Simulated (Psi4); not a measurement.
# M06-2X/cc-pVDZ run of AlNH3OF (SMILES [NH2][Al]([OH])[F])

Aim: the energy change on altering one bond length of AlNH3OF at M06-2X/cc-pVDZ, from 2 runs. Input form: a Python script.

The calculation is run with Psi4 1.11.

**1. The system as given**

AlNH3OF has 7 atoms, charge 0, and is taken as a singlet. SMILES: `[NH2][Al]([OH])[F]`. The shape is that of a PBE0-D4/def2-TZVP optimisation. This is one conformer, not always the lowest.

Bond lengths: N1–Al2 1.755 Å, Al2–O3 1.685 Å, Al2–F4 1.644 Å, N1–H5 1.006 Å, N1–H6 1.006 Å, O3–H7 0.954 Å. Angles: N1–Al2–O3 124.9°, N1–Al2–F4 118.1°, O3–Al2–F4 117.0°, Al2–N1–H5 123.7°, Al2–N1–H6 125.7°, Al2–O3–H7 124.9°, H5–N1–H6 110.6°.

**2. The energy at M06-2X/cc-pVDZ**

File calc.py:

```python
import psi4

psi4.set_memory(2200000000)
psi4.set_num_threads(1)
psi4.core.set_output_file('alfh3no.out', False)

molecule = psi4.geometry("""
0 1
N
Al 1 1.755022
O 2 1.685314 1 124.92847
F 2 1.644151 3 116.99674 1 -179.99075
H 1 1.006467 2 123.70293 4 -0.02469
H 1 1.005602 5 110.5708 2 179.98801
H 3 0.954141 2 124.9467 4 179.92136
symmetry c1
no_reorient
no_com
""")

psi4.set_options({
    'basis': 'cc-pVDZ',
    'puream': True,
    'e_convergence': 1e-09,
    'd_convergence': 1e-08,
    'scf_type': 'pk',
    'dft_radial_points': 99,
    'dft_spherical_points': 590,
})

e_tot, wfn = psi4.energy('m06-2x', return_wfn=True)
psi4.oeprop(wfn, 'DIPOLE', 'WIBERG_LOWDIN_INDICES', 'MULLIKEN_CHARGES')
print('E =', round(e_tot, 9))
```

Command:

```console
python calc.py
```

alfh3no.out:

```text
[...]
  Running in c1 symmetry.
[...]
  Nuclear repulsion =  160.681148246364216
[...]
  Multiplicity = 1
[...]
  Nalpha       = 20
  Nbeta        = 20
[...]
    Number of basis functions: 75
[...]
   @RKS iter   1:  -473.76428345883312   -7.15995e-01   1.24767e-02 DIIS/ADIIS
[...]
   @RKS iter  11:  -474.11550139264119   -9.89075e-12   6.15337e-09 DIIS
[...]
    Orbital Energies [Eh]
    ---------------------
    Doubly Occupied:
       1A    -56.884621     2A    -25.208405     3A    -19.623441
       4A    -14.734195     5A     -4.401276     6A     -2.904029
       7A     -2.902665     8A     -2.901098     9A     -1.273489
      10A     -1.094296    11A     -0.931718    12A     -0.588024
      13A     -0.551624    14A     -0.527316    15A     -0.491096
      16A     -0.483029    17A     -0.466689    18A     -0.412308
      19A     -0.401313    20A     -0.327572
[...]
  @RKS Final Energy:  -474.11550139264119
   => Energetics <=
    Nuclear Repulsion Energy =            160.6811482463642164
    One-Electron Energy =                -977.3341552546374942
    Two-Electron Energy =                 364.4621759751082095
    DFT Exchange-Correlation Energy =     -21.9246703594760604
    Empirical Dispersion Energy =           0.0000000000000000
    VV10 Nonlocal Energy =                  0.0000000000000000
    Total Energy =                       -474.1155013926411925
[...]
 Multipole Moments:
 ------------------------------------------------------------------------------------
     Multipole            Electronic (a.u.)      Nuclear  (a.u.)        Total (a.u.)
 ------------------------------------------------------------------------------------
 L = 1.  Multiply by 2.5417464519 to convert [e a0] to [Debye]
 Dipole X            :          0.0005414           -0.0015746           -0.0010332
 Dipole Y            :          2.6772182           -3.5287688           -0.8515506
 Dipole Z            :          3.3403104           -4.5059708           -1.1656604
 Magnitude           :                                                    1.4435732
[...]
  Mulliken Charges: (a.u.)
   Center  Symbol    Alpha    Beta     Spin     Total
       1     N     3.66202  3.66202  0.00000 -0.32405
       2    AL     6.11798  6.11798  0.00000  0.76404
       3     O     4.21371  4.21371  0.00000 -0.42742
       4     F     4.70326  4.70326  0.00000 -0.40653
       5     H     0.44244  0.44244  0.00000  0.11511
       6     H     0.44821  0.44821  0.00000  0.10358
       7     H     0.41237  0.41237  0.00000  0.17526
   Total alpha = 20.00000, Total beta = 20.00000, Total charge =  0.00000
  Wiberg Bond Indices using Orthogonal Lowdin Orbitals:
[...]
```

On the terminal:

```text
E = -474.115501393
```

Wall time 47 s (1 thread of AMD EPYC 7R43 (Zen 3), shared host); peak memory 1.2 GiB.

**3. The distorted shape**

File run.py:

```python
import psi4

psi4.set_memory('2200 MB')
psi4.set_num_threads(1)
psi4.set_output_file('run.log', False)

molecule = psi4.geometry("""
N
Al 1 1.755022
O 2 1.685314 1 124.92847
F 2 2.1374 3 116.99674 1 -179.99075
H 1 1.006467 2 123.70293 3 179.98466
H 1 1.005602 5 110.5708 2 179.98801
H 3 0.954141 2 124.9467 1 -0.08789
symmetry c1
""")

psi4.set_options({
    'basis': 'cc-pVDZ',
    'puream': True,
    'e_convergence': 1e-09,
    'd_convergence': 1e-08,
    'scf_type': 'pk',
    'dft_radial_points': 99,
    'dft_spherical_points': 590,
})

e_tot, wfn = psi4.energy("m06-2x", molecule=molecule, return_wfn=True)
print('E =', round(e_tot, 9))
for k, v in sorted(psi4.core.scalar_variables().items()):
    print(f'{k:45s} {v:18.10f}')
```

Command:

```console
python run.py
```

run.log:

```text
[...]
  Running in c1 symmetry.
[...]
  Nuclear repulsion =  148.353455345075531
[...]
  Multiplicity = 1
[...]
  Nalpha       = 20
  Nbeta        = 20
[...]
    Number of basis functions: 75
[...]
   @RKS iter   1:  -473.68330125195058   -8.26341e-01   1.26765e-02 ADIIS/DIIS
[...]
   @RKS iter  12:  -474.05591654355953   -1.70530e-13   2.40896e-09 DIIS
[...]
    Orbital Energies [Eh]
    ---------------------
    Doubly Occupied:
       1A    -56.930948     2A    -25.151112     3A    -19.641794
       4A    -14.753821     5A     -4.437541     6A     -2.941155
       7A     -2.938408     8A     -2.937132     9A     -1.171226
      10A     -1.111792    11A     -0.949344    12A     -0.600308
      13A     -0.566397    14A     -0.516309    15A     -0.429596
      16A     -0.421194    17A     -0.417502    18A     -0.393700
      19A     -0.393403    20A     -0.344910
[...]
  @RKS Final Energy:  -474.05591654355953
   => Energetics <=
    Nuclear Repulsion Energy =            148.3534553450755311
    One-Electron Energy =                -952.7224172470672556
    Two-Electron Energy =                 352.1918232968126858
    DFT Exchange-Correlation Energy =     -21.8787779383804875
    Empirical Dispersion Energy =           0.0000000000000000
    VV10 Nonlocal Energy =                  0.0000000000000000
    Total Energy =                       -474.0559165435595332
[...]
 Multipole Moments:
 ------------------------------------------------------------------------------------
     Multipole            Electronic (a.u.)      Nuclear  (a.u.)        Total (a.u.)
 ------------------------------------------------------------------------------------
 L = 1.  Multiply by 2.5417464519 to convert [e a0] to [Debye]
 Dipole X            :          0.0005242           -0.0016576           -0.0011334
 Dipole Y            :          2.5787550           -4.0380769           -1.4593219
 Dipole Z            :          3.2422448           -4.7776281           -1.5353833
 Magnitude           :                                                    2.1182596
[...]
```

Standard output:

```text
E = -474.055916544
CURRENT ENERGY                                   -474.0559165436
CURRENT REFERENCE ENERGY                         -474.0559165436
DD SOLVATION ENERGY                                 0.0000000000
DFT FUNCTIONAL TOTAL ENERGY                      -474.0559165436
DFT TOTAL ENERGY                                 -474.0559165436
DFT VV10 ENERGY                                     0.0000000000
DFT XC ENERGY                                     -21.8787779384
GRID ELECTRONS ALPHA                               20.0000004799
GRID ELECTRONS BETA                                20.0000004799
GRID ELECTRONS TOTAL                               40.0000009599
NUCLEAR REPULSION ENERGY                          148.3534553451
ONE-ELECTRON ENERGY                              -952.7224172471
PCM POLARIZATION ENERGY                             0.0000000000
PE ENERGY                                           0.0000000000
SCF ITERATION ENERGY                             -474.0559165436
SCF ITERATIONS                                     12.0000000000
SCF TOTAL ENERGY                                 -474.0559165436
TWO-ELECTRON ENERGY                               352.1918232968
XC GRID RADIAL POINTS                              99.0000000000
XC GRID SPHERICAL POINTS                          590.0000000000
XC GRID TOTAL POINTS                           391889.0000000000
```

Wall time 30 s (1 thread of AMD EPYC 7R43 (Zen 3), shared host); peak memory 1.2 GiB.

**4. What came out**

Level: M06-2X/cc-pVDZ.

| quantity | value |
| --- | --- |
| first shape: total energy | -474.11550 Eh |
| first shape: dipole moment | 3.67 D |
| first shape: HOMO energy | -8.91 eV |
| first shape: LUMO energy | 0.64 eV |
| first shape: HOMO–LUMO gap | 9.55 eV |
| distorted shape: total energy | -474.05592 Eh |
| distorted shape: dipole moment | 5.38 D |
| distorted shape: HOMO energy | -9.39 eV |
| distorted shape: LUMO energy | -0.32 eV |
| distorted shape: HOMO–LUMO gap | 9.06 eV |
| energy change with the Al2–F4 bond stretched from 1.644 to 2.137 Å | 1.621 eV |

**Reading.** With the Al2–F4 bond stretched from 1.644 to 2.137 Å the energy rises by 1.62 eV (37 kcal/mol). The first shape isn't relaxed at this level, so the change isn't measured from a minimum.
